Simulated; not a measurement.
**ReS: a scan of the volume**

This session on ReS sets out to follow the energy without spin against volume.

Computed with an electronic-structure code (DFT PBE, scalar-relativistic, plane waves, PAW, unless a step's input says otherwise).

## 1. The starting structure

Symmetry: Fm-3m, No. 225, cubic system. Conventional cell: a = 4.923 Å, b = 4.923 Å, c = 4.923 Å, α = 90.00°, β = 90.00°, γ = 90.00°. Around Re (site symmetry m-3m) lie 6 S at 2.46 Å. S (site symmetry m-3m) is surrounded by 6 Re at 2.46 Å.

Structure file:

```
Re S
1.0
     0.00000    2.46170    2.46170
     2.46170    0.00000    2.46170
     2.46170    2.46170    0.00000
Re S
1 1
Cartesian
  0.0000 0.0000 0.0000
  2.4617 2.4617 2.4617
```

This cell was relaxed beforehand with the same method: volume 14.92 Å³/atom, gap on the mesh none (metal).

This is a hypothetical structure, made by putting the elements on a prototype's sites.

## 2. V/V0 = 0.8, start: no spin polarisation

input.yaml reads:

```yaml
crystal:
  lattice:
    - [0.0, 2.2852400464, 2.2852400464]
    - [2.2852400464, 0.0, 2.2852400464]
    - [2.2852400464, 2.2852400464, 0.0]
  atoms:
    - { symbol: Re, position: [0.0, 0.0, 0.0] }
    - { symbol: S, position: [0.5, 0.5, 0.5] }
basis:
  ecutwfc: 420
kpoints:
  mp_grid: { grid: [14, 14, 14] }
hamiltonian:
  xc: pbe
scf:
  occupations: { method: gaussian, width: 0.1 }
output:
  forces: true
  stress: true
  eigenvalues: true
```

Started as:

```bash
> dft run input.yaml --threads 1 --pin off --max-ram 2560MiB --backend cpu --events-out ev --progress --plain --runs-dir out
```

Output, cut to the lines that bear on the results:

```text
Warning: RAYON_NUM_THREADS=1 ignored (pool sized by the plan → 1); use --threads N
[...]
Pseudopotentials: kind: paw
Pseudopotential: Re, paw, valence charge 15, recommended cutoff 420 eV (normal), Re.paw
Pseudopotential: S, paw, valence charge 6, recommended cutoff 420 eV (normal), S.paw
Functional definition: PBE
[...]
Crystal: 2 atoms, lattice volume = 23.869 Å³
Basis set: ecut = 420 eV, 459 PW (Γ), exchange–correlation on 48×48×48 points (8 copies of the dense FFT grid, shifted against one another)
Bands: 15, of which v1, the nominal top of the filled ones, is band 11 counted from 1 (10 counted from 0)
Symmetry: 48 space group operations
Space group: Fm-3m (ITA 225), of the structure as read, at distance tolerance 2.9e-5 Å
k-points: 104 of 2744
[...]
SCF iter   1: F=—  HF=-11766.987347 eV  |F-HF|=—  |Δ(HF+E_count)|=         —  Δρ=6.71e-3  dr2=4.89e-3  ethr=1.77e-3  ⟨swp⟩=5.0  Hψ=8903  notcnv=0
[...]
SCF iter   6: F=-11766.983755 eV  HF=-11766.983755 eV  |F-HF|=1.27e-8  |Δ(HF+E_count)|=   2.66e-8  Δρ=9.13e-6  dr2=1.65e-8  ethr=4.76e-10  ⟨swp⟩=4.7  Hψ=5432  notcnv=0
[...]
SCF converged after 6 iterations
Free energy (F): -11766.983755 eV
[...]
E sigma→0 (E₀):  -11766.977324 eV
Entropy (-TS):   -0.012862 eV (-6.431 meV/atom)
Fermi energy:    23.395969 eV
[...]
--- Forces (eV/Å), atoms counted from 1 ---
  atom   1  Re    -0.00000000     0.00000000     0.00000000
  atom   2  S      0.00000000    -0.00000000    -0.00000000
[...]
--- Stress (GPa, compression-positive) ---
       75.147884      -0.000000      -0.000000
        0.000000      75.147884      -0.000000
        0.000000       0.000000      75.147884
  P = ⅓ Tr σ = 75.1479 GPa (751.479 kbar)
--- Band table (eV; the first three rows and the last of 104) ---
  k-point 0: bands = ["-56.9678", "-18.9885", "-18.9885", "-18.9885", "4.3665", "19.1878", "19.1878", "19.1878", "19.8353", "19.8353", "20.0535", "20.0535", "20.0535", "28.1600", "31.6267"]
[...]
```

Run time: 4.5 s. Hardware: 1 thread of Intel Xeon at 2.50GHz (Skylake/Cascade Lake), shared host; peak memory 0.34 GiB.

Read-out: -5883.4887 eV/atom at zero smearing, pressure 75.15 GPa and no gap on the mesh.

## 3. V/V0 = 0.86, start: no spin polarisation

input.yaml, as its differences from that of step 2:

```diff
@@ -2,5 +2,5 @@
   lattice:
-    - [0.0, 2.2852400464, 2.2852400464]
-    - [2.2852400464, 0.0, 2.2852400464]
-    - [2.2852400464, 2.2852400464, 0.0]
+    - [0.0, 2.3409994631, 2.3409994631]
+    - [2.3409994631, 0.0, 2.3409994631]
+    - [2.3409994631, 2.3409994631, 0.0]
   atoms:
```

Started as:

```bash
> dft run input.yaml --threads 1 --pin off --max-ram 2560MiB --backend cpu --events-out ev --progress --plain --runs-dir out
```

Output, cut to the lines that bear on the results:

```text
[...]
SCF converged after 6 iterations
Free energy (F): -11767.632657 eV
[...]
E sigma→0 (E₀):  -11767.625693 eV
Entropy (-TS):   -0.013929 eV (-6.964 meV/atom)
Fermi energy:    21.500437 eV
[...]
--- Forces (eV/Å), atoms counted from 1 ---
  atom   1  Re    -0.00000000    -0.00000000     0.00000000
  atom   2  S      0.00000000    -0.00000000     0.00000000
[...]
--- Stress (GPa, compression-positive) ---
       42.905485      -0.000000       0.000000
        0.000000      42.905485      -0.000000
       -0.000000       0.000000      42.905485
  P = ⅓ Tr σ = 42.9055 GPa (429.055 kbar)
--- Band table (eV; the first three rows and the last of 104) ---
  k-point 0: bands = ["-58.7926", "-20.7813", "-20.7813", "-20.7813", "3.1750", "17.7845", "17.7845", "17.7845", "18.2450", "18.2450", "18.2450", "18.3395", "18.3395", "25.4507", "29.9666"]
[...]
```

It took 5 s on 1 thread of Intel Xeon at 2.50GHz (Skylake/Cascade Lake), shared host; peak memory 0.35 GiB.

Result: -5883.8128 eV/atom at zero smearing, pressure 42.91 GPa and no gap on the mesh.

## 4. V/V0 = 0.92, start: no spin polarisation

input.yaml, as its differences from that of step 3:

```diff
@@ -2,5 +2,5 @@
   lattice:
-    - [0.0, 2.3409994631, 2.3409994631]
-    - [2.3409994631, 0.0, 2.3409994631]
-    - [2.3409994631, 2.3409994631, 0.0]
+    - [0.0, 2.3942221231, 2.3942221231]
+    - [2.3942221231, 0.0, 2.3942221231]
+    - [2.3942221231, 2.3942221231, 0.0]
   atoms:
```

Started as:

```bash
> dft run input.yaml --threads 1 --pin off --max-ram 2560MiB --backend cpu --events-out ev --progress --plain --runs-dir out
```

Output, cut to the lines that bear on the results:

```text
Warning: RAYON_NUM_THREADS=1 ignored (pool sized by the plan → 1); use --threads N
[...]
[... 4 set-up lines as earlier in the session ...]
[...]
Crystal: 2 atoms, lattice volume = 27.449 Å³
Basis set: ecut = 420 eV, 537 PW (Γ), exchange–correlation on 48×48×48 points (8 copies of the dense FFT grid, shifted against one another)
Bands: 15, of which v1, the nominal top of the filled ones, is band 11 counted from 1 (10 counted from 0)
[... 1 set-up line as earlier in the session ...]
Space group: Fm-3m (ITA 225), of the structure as read, at distance tolerance 3.0e-5 Å
k-points: 104 of 2744
[...]
SCF iter   1: F=—  HF=-11767.978075 eV  |F-HF|=—  |Δ(HF+E_count)|=         —  Δρ=2.77e-3  dr2=5.73e-4  ethr=1.77e-3  ⟨swp⟩=5.0  Hψ=8846  notcnv=0
[...]
SCF iter   6: F=-11767.977966 eV  HF=-11767.977966 eV  |F-HF|=1.10e-8  |Δ(HF+E_count)|=   3.47e-9  Δρ=9.27e-6  dr2=1.60e-8  ethr=4.76e-10  ⟨swp⟩=4.2  Hψ=4777  notcnv=0
[...]
SCF converged after 6 iterations
Free energy (F): -11767.977966 eV
[...]
E sigma→0 (E₀):  -11767.970425 eV
Entropy (-TS):   -0.015081 eV (-7.541 meV/atom)
Fermi energy:    19.836928 eV
[...]
--- Forces (eV/Å), atoms counted from 1 ---
  atom   1  Re    -0.00000000     0.00000000     0.00000000
  atom   2  S      0.00000000    -0.00000000     0.00000000
[...]
--- Stress (GPa, compression-positive) ---
       20.220956       0.000000      -0.000000
        0.000000      20.220956       0.000000
        0.000000       0.000000      20.220956
  P = ⅓ Tr σ = 20.2210 GPa (202.210 kbar)
--- Band table (eV; the first three rows and the last of 104) ---
  k-point 0: bands = ["-60.4043", "-22.3653", "-22.3653", "-22.3653", "2.1366", "16.5363", "16.5363", "16.5363", "16.6665", "16.6665", "16.6665", "17.0155", "17.0155", "23.0828", "28.4909"]
[...]
```

Wall time 4.8 s (1 thread of Intel Xeon at 2.50GHz (Skylake/Cascade Lake), shared host); peak memory 0.35 GiB.

Read-out: -5883.9852 eV/atom at zero smearing, pressure 20.22 GPa and no gap on the mesh.

## 5. V/V0 = 0.96, start: no spin polarisation

input.yaml, as its differences from that of step 4:

```diff
@@ -2,5 +2,5 @@
   lattice:
-    - [0.0, 2.3942221231, 2.3942221231]
-    - [2.3942221231, 0.0, 2.3942221231]
-    - [2.3942221231, 2.3942221231, 0.0]
+    - [0.0, 2.4284299179, 2.4284299179]
+    - [2.4284299179, 0.0, 2.4284299179]
+    - [2.4284299179, 2.4284299179, 0.0]
   atoms:
```

Started as:

```bash
> dft run input.yaml --threads 1 --pin off --max-ram 2560MiB --backend cpu --events-out ev --progress --plain --runs-dir out
```

Output, cut to the lines that bear on the results:

```text
Warning: RAYON_NUM_THREADS=1 ignored (pool sized by the plan → 1); use --threads N
[...]
[... 4 set-up lines as earlier in the session ...]
[...]
Crystal: 2 atoms, lattice volume = 28.642 Å³
Basis set: ecut = 420 eV, 537 PW (Γ), exchange–correlation on 48×48×48 points (8 copies of the dense FFT grid, shifted against one another)
Bands: 15, of which v1, the nominal top of the filled ones, is band 11 counted from 1 (10 counted from 0)
[... 1 set-up line as earlier in the session ...]
Space group: Fm-3m (ITA 225), of the structure as read, at distance tolerance 3.1e-5 Å
k-points: 104 of 2744
[...]
SCF iter   1: F=—  HF=-11768.084815 eV  |F-HF|=—  |Δ(HF+E_count)|=         —  Δρ=2.86e-3  dr2=8.66e-4  ethr=1.77e-3  ⟨swp⟩=5.0  Hψ=8821  notcnv=0
[...]
SCF iter   6: F=-11768.084960 eV  HF=-11768.084960 eV  |F-HF|=2.13e-8  |Δ(HF+E_count)|=   5.88e-9  Δρ=1.35e-5  dr2=3.77e-8  ethr=4.76e-10  ⟨swp⟩=4.2  Hψ=5004  notcnv=0
[...]
SCF converged after 6 iterations
Free energy (F): -11768.084960 eV
[...]
E sigma→0 (E₀):  -11768.076942 eV
Entropy (-TS):   -0.016036 eV (-8.018 meV/atom)
Fermi energy:    18.836027 eV
[...]
--- Forces (eV/Å), atoms counted from 1 ---
  atom   1  Re    -0.00000000     0.00000000    -0.00000000
  atom   2  S      0.00000000    -0.00000000    -0.00000000
[...]
--- Stress (GPa, compression-positive) ---
        8.941163       0.000000      -0.000000
        0.000000       8.941163       0.000000
        0.000000       0.000000       8.941163
  P = ⅓ Tr σ = 8.9412 GPa (89.412 kbar)
--- Band table (eV; the first three rows and the last of 104) ---
  k-point 0: bands = ["-61.3776", "-23.3227", "-23.3227", "-23.3227", "1.5142", "15.7215", "15.7215", "15.7215", "15.7775", "15.7775", "15.7775", "16.2135", "16.2135", "21.6659", "27.5941"]
[...]
```

Wall time 5 s (1 thread of Intel Xeon at 2.50GHz (Skylake/Cascade Lake), shared host); peak memory 0.35 GiB.

Result: -5884.0385 eV/atom at zero smearing, pressure 8.94 GPa and no gap on the mesh.

## 6. V/V0 = 1, start: no spin polarisation

input.yaml, as its differences from that of step 5:

```diff
@@ -2,5 +2,5 @@
   lattice:
-    - [0.0, 2.4284299179, 2.4284299179]
-    - [2.4284299179, 0.0, 2.4284299179]
-    - [2.4284299179, 2.4284299179, 0.0]
+    - [0.0, 2.4617002155, 2.4617002155]
+    - [2.4617002155, 0.0, 2.4617002155]
+    - [2.4617002155, 2.4617002155, 0.0]
   atoms:
```

Started as:

```bash
> dft run input.yaml --threads 1 --pin off --max-ram 2560MiB --backend cpu --events-out ev --progress --plain --runs-dir out
```

Output, cut to the lines that bear on the results:

```text
Warning: RAYON_NUM_THREADS=1 ignored (pool sized by the plan → 1); use --threads N
[...]
[... 4 set-up lines as earlier in the session ...]
[...]
Crystal: 2 atoms, lattice volume = 29.836 Å³
Basis set: ecut = 420 eV, 561 PW (Γ), exchange–correlation on 48×48×48 points (8 copies of the dense FFT grid, shifted against one another)
Bands: 15, of which v1, the nominal top of the filled ones, is band 11 counted from 1 (10 counted from 0)
[... 2 set-up lines as earlier in the session ...]
k-points: 104 of 2744
[...]
SCF iter   1: F=—  HF=-11768.116844 eV  |F-HF|=—  |Δ(HF+E_count)|=         —  Δρ=3.35e-3  dr2=1.73e-3  ethr=1.77e-3  ⟨swp⟩=5.0  Hψ=8803  notcnv=0
[...]
SCF iter   6: F=-11768.116965 eV  HF=-11768.116965 eV  |F-HF|=7.49e-10  |Δ(HF+E_count)|=   6.67e-9  Δρ=4.40e-6  dr2=3.35e-9  ethr=4.76e-10  ⟨swp⟩=4.1  Hψ=4958  notcnv=0
[...]
SCF converged after 6 iterations
Free energy (F): -11768.116965 eV
[...]
E sigma→0 (E₀):  -11768.108398 eV
Entropy (-TS):   -0.017134 eV (-8.567 meV/atom)
Fermi energy:    17.909602 eV
[...]
--- Forces (eV/Å), atoms counted from 1 ---
  atom   1  Re    -0.00000000     0.00000000    -0.00000000
  atom   2  S      0.00000000    -0.00000000     0.00000000
[...]
--- Stress (GPa, compression-positive) ---
       -0.000018      -0.000000      -0.000000
       -0.000000      -0.000018      -0.000000
        0.000000       0.000000      -0.000018
  P = ⅓ Tr σ = -0.0000 GPa (-0.000 kbar)
--- Band table (eV; the first three rows and the last of 104) ---
  k-point 0: bands = ["-62.2805", "-24.2116", "-24.2116", "-24.2116", "0.9396", "14.8512", "14.8512", "14.8512", "15.0696", "15.0696", "15.0696", "15.4676", "15.4676", "20.3620", "26.7581"]
[...]
```

It took 4.6 s on 1 thread of Intel Xeon at 2.50GHz (Skylake/Cascade Lake), shared host; peak memory 0.35 GiB.

Read-out: -5884.0542 eV/atom at zero smearing, pressure 0.00 GPa and no gap on the mesh.

## 7. V/V0 = 1.04, start: no spin polarisation

input.yaml, as its differences from that of step 6:

```diff
@@ -2,5 +2,5 @@
   lattice:
-    - [0.0, 2.4617002155, 2.4617002155]
-    - [2.4617002155, 0.0, 2.4617002155]
-    - [2.4617002155, 2.4617002155, 0.0]
+    - [0.0, 2.4940947227, 2.4940947227]
+    - [2.4940947227, 0.0, 2.4940947227]
+    - [2.4940947227, 2.4940947227, 0.0]
   atoms:
```

Started as:

```bash
> dft run input.yaml --threads 1 --pin off --max-ram 2560MiB --backend cpu --events-out ev --progress --plain --runs-dir out
```

Output, cut to the lines that bear on the results:

```text
[...]
SCF converged after 6 iterations
Free energy (F): -11768.089569 eV
[...]
E sigma→0 (E₀):  -11768.080400 eV
Entropy (-TS):   -0.018338 eV (-9.169 meV/atom)
Fermi energy:    17.049457 eV
[...]
--- Forces (eV/Å), atoms counted from 1 ---
  atom   1  Re    -0.00000000     0.00000000    -0.00000000
  atom   2  S      0.00000000    -0.00000000    -0.00000000
[...]
--- Stress (GPa, compression-positive) ---
       -7.078968      -0.000000      -0.000000
        0.000000      -7.078968       0.000000
       -0.000000      -0.000000      -7.078968
  P = ⅓ Tr σ = -7.0790 GPa (-70.790 kbar)
--- Band table (eV; the first three rows and the last of 104) ---
  k-point 0: bands = ["-63.1201", "-25.0390", "-25.0390", "-25.0390", "0.4071", "14.0471", "14.0471", "14.0471", "14.4076", "14.4076", "14.4076", "14.7718", "14.7718", "19.1593", "25.9768"]
[...]
```

It took 4.3 s on 1 thread of Intel Xeon at 2.50GHz (Skylake/Cascade Lake), shared host; peak memory 0.35 GiB.

Read-out: -5884.0402 eV/atom at zero smearing, pressure -7.08 GPa and no gap on the mesh.

## 8. V/V0 = 1.1, start: no spin polarisation

input.yaml, as its differences from that of step 7:

```diff
@@ -2,5 +2,5 @@
   lattice:
-    - [0.0, 2.4940947227, 2.4940947227]
-    - [2.4940947227, 0.0, 2.4940947227]
-    - [2.4940947227, 2.4940947227, 0.0]
+    - [0.0, 2.5411641827, 2.5411641827]
+    - [2.5411641827, 0.0, 2.5411641827]
+    - [2.5411641827, 2.5411641827, 0.0]
   atoms:
```

Started as:

```bash
> dft run input.yaml --threads 1 --pin off --max-ram 2560MiB --backend cpu --events-out ev --progress --plain --runs-dir out
```

Output, cut to the lines that bear on the results:

```text
Warning: RAYON_NUM_THREADS=1 ignored (pool sized by the plan → 1); use --threads N
[...]
[... 4 set-up lines as earlier in the session ...]
[...]
Crystal: 2 atoms, lattice volume = 32.819 Å³
Basis set: ecut = 420 eV, 645 PW (Γ), exchange–correlation on 50×50×50 points (8 copies of the dense FFT grid, shifted against one another)
Bands: 15, of which v1, the nominal top of the filled ones, is band 11 counted from 1 (10 counted from 0)
[... 1 set-up line as earlier in the session ...]
Space group: Fm-3m (ITA 225), of the structure as read, at distance tolerance 3.2e-5 Å
k-points: 104 of 2744
[...]
SCF iter   1: F=—  HF=-11767.963841 eV  |F-HF|=—  |Δ(HF+E_count)|=         —  Δρ=4.77e-3  dr2=4.83e-3  ethr=1.77e-3  ⟨swp⟩=5.0  Hψ=8688  notcnv=0
[...]
SCF iter   6: F=-11767.963586 eV  HF=-11767.963586 eV  |F-HF|=1.86e-9  |Δ(HF+E_count)|=   4.10e-8  Δρ=3.21e-6  dr2=3.53e-9  ethr=4.76e-10  ⟨swp⟩=4.1  Hψ=4984  notcnv=0
[...]
SCF converged after 6 iterations
Free energy (F): -11767.963586 eV
[...]
E sigma→0 (E₀):  -11767.953442 eV
Entropy (-TS):   -0.020288 eV (-10.144 meV/atom)
Fermi energy:    15.868385 eV
[...]
--- Forces (eV/Å), atoms counted from 1 ---
  atom   1  Re    -0.00000000    -0.00000000    -0.00000000
  atom   2  S      0.00000000    -0.00000000    -0.00000000
[...]
--- Stress (GPa, compression-positive) ---
      -14.999001      -0.000000       0.000000
       -0.000000     -14.999001       0.000000
       -0.000000      -0.000000     -14.999001
  P = ⅓ Tr σ = -14.9990 GPa (-149.990 kbar)
--- Band table (eV; the first three rows and the last of 104) ---
  k-point 0: bands = ["-64.2746", "-26.1778", "-26.1778", "-26.1778", "-0.3231", "12.9502", "12.9502", "12.9502", "13.4907", "13.4907", "13.4907", "13.8112", "13.8112", "17.5230", "24.8959"]
[...]
```

It took 5.2 s on 1 thread of Intel Xeon at 2.50GHz (Skylake/Cascade Lake), shared host; peak memory 0.36 GiB.

This run gives -5883.9767 eV/atom at zero smearing, pressure -15.00 GPa and no gap on the mesh.

## 9. V/V0 = 1.18, start: no spin polarisation

input.yaml, as its differences from that of step 8:

```diff
@@ -2,5 +2,5 @@
   lattice:
-    - [0.0, 2.5411641827, 2.5411641827]
-    - [2.5411641827, 0.0, 2.5411641827]
-    - [2.5411641827, 2.5411641827, 0.0]
+    - [0.0, 2.6013322957, 2.6013322957]
+    - [2.6013322957, 0.0, 2.6013322957]
+    - [2.6013322957, 2.6013322957, 0.0]
   atoms:
```

Started as:

```bash
> dft run input.yaml --threads 1 --pin off --max-ram 2560MiB --backend cpu --events-out ev --progress --plain --runs-dir out
```

Output, cut to the lines that bear on the results:

```text
[...]
SCF converged after 6 iterations
Free energy (F): -11767.684385 eV
[...]
E sigma→0 (E₀):  -11767.672811 eV
Entropy (-TS):   -0.023148 eV (-11.574 meV/atom)
Fermi energy:    14.467675 eV
[...]
--- Forces (eV/Å), atoms counted from 1 ---
  atom   1  Re    -0.00000000     0.00000000     0.00000000
  atom   2  S      0.00000000    -0.00000000     0.00000000
[...]
--- Stress (GPa, compression-positive) ---
      -21.904487      -0.000000       0.000000
       -0.000000     -21.904487      -0.000000
        0.000000      -0.000000     -21.904487
  P = ⅓ Tr σ = -21.9045 GPa (-219.045 kbar)
--- Band table (eV; the first three rows and the last of 104) ---
  k-point 0: bands = ["-65.6457", "-27.5324", "-27.5324", "-27.5324", "-1.1890", "11.6614", "11.6614", "11.6614", "12.3906", "12.3906", "12.3906", "12.6634", "12.6634", "15.6095", "23.6014"]
[...]
```

Run time: 5.6 s. Hardware: 1 thread of Intel Xeon at 2.50GHz (Skylake/Cascade Lake), shared host; peak memory 0.36 GiB.

This run gives -5883.8364 eV/atom at zero smearing, pressure -21.90 GPa and no gap on the mesh.

## 10. What the volume changes

The cell is scaled evenly at fixed fractional positions; V0 is the volume of the base cell. Start: no spin polarisation.

| V/V0 | energy above the lowest (meV/atom) | pressure (GPa) |
| --- | --- | --- |
| 0.80 | 566 | 75.1 |
| 0.86 | 241 | 42.9 |
| 0.92 | 69.0 | 20.2 |
| 0.96 | 15.7 | 8.9 |
| 1.00 | 0.00 | 0.0 |
| 1.04 | 14.0 | -7.1 |
| 1.10 | 77.5 | -15.0 |
| 1.18 | 218 | -21.9 |

## 11. Outcome

```
                                  quantity        value
lowest point, start “no spin polarisation”  V/V0 = 1.00
```

**Reading.** For the start “no spin polarisation” the lowest point lies at V/V0 = 1.00. The pressure passes through zero near V/V0 = 1.000, about 14.92 Å³/atom. The runs treat Re without spin-orbit coupling. The final runs have no spin polarisation, so a magnetic state may lie lower.
